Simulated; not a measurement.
# BClH2: the cost of one run

The runs use an electronic-structure code, Gaussian basis; PBE0-D4/def2-TZVP structures, single points in def2-TZVPP, no counterpoise correction.

Levels: SPW92, PBE-D4, BLYP-D4, r2SCAN-D4, B97M-V, PBE0-D4, B3LYP-D4, r2SCAN0-D4, BHLYP-D4, CAM-B3LYP-D4, wB97X-V, wB97M-V, B2PLYP, PBE-QIDH, RPA on PBE, Hartree-Fock, MP2, CCSD, CCSD(T).

Correlated methods freeze the cores. B3LYP uses VWN-RPA correlation. B2PLYP carries no dispersion term here.

## 1. The system as given

The complex: 11 atoms, charge 0, spin multiplicity 1.

Atoms are counted from 1 here; the program's logs count them from 0.

Bond lengths: B1–Cl2 1.859 Å, B1–H3 1.206 Å, B1–H4 1.206 Å, B1–N6 1.617 Å, H5–N6 1.018 Å, N6–C7 1.473 Å, N6–H8 1.017 Å, C7–H9 1.088 Å, C7–H10 1.091 Å, C7–H11 1.088 Å. Angles: Cl2–B1–H3 112.1°, Cl2–B1–H4 111.3°, Cl2–B1–N6 105.1°, H3–B1–H4 115.1°, H3–B1–N6 106.5°, H4–B1–N6 105.9°, B1–N6–H5 107.1°, B1–N6–C7 115.2°, B1–N6–H8 107.4°, H5–N6–C7 109.8°, H5–N6–H8 106.9°, C7–N6–H8 110.2°, N6–C7–H9 108.3°, N6–C7–H10 111.2°, N6–C7–H11 108.0°, H9–C7–H10 110.2°, H9–C7–H11 108.8°, H10–C7–H11 110.3°.

Geometry (Å):

```xyz
11
charge 0, multiplicity 1
B    -0.9591   -0.9198    0.1886
Cl    0.0811   -2.3198   -0.4533
H    -1.6815   -0.4650   -0.6632
H    -1.5079   -1.2186    1.2199
H     0.7755   -0.1606    1.2048
N     0.0928    0.2473    0.5697
C     0.7844    0.8663   -0.5743
H    -0.4148    0.9537    1.0961
H     0.0352    1.3165   -1.2230
H     1.4977    1.6215   -0.2422
H     1.2965    0.0784   -1.1228
```

Its parts: BH₂Cl holds atoms 1, 2, 3, 4; CH₅N holds atoms 5, 6, 7, 8, 9, 10, 11. Each part counts its atoms afresh in its own runs.

## 2. Relaxing BH₂Cl alone

relax-a/in.yaml

```yaml
crystal:
  periodic: [false, false, false]
  atoms:
    - {symbol: B, position_ang: [-0.959051, -0.919757, 0.188560]}
    - {symbol: Cl, position_ang: [0.081142, -2.319798, -0.453339]}
    - {symbol: H, position_ang: [-1.681458, -0.464973, -0.663217]}
    - {symbol: H, position_ang: [-1.507924, -1.218591, 1.219888]}
basis:
  gaussian: {orbitals: def2-TZVP}
hamiltonian: {xc: pbe0, dispersion: d4}
relax: {f_tol: 0.005, max_steps: 200}
```

Launch:

```console
dft run in.yaml --threads 4 --pin off --events-out ev --progress --plain --max-ram 9574MiB
```

**Question.** How long does this run take on 4 threads of Arm Neoverse V1, shared host?

About 2.7 s.
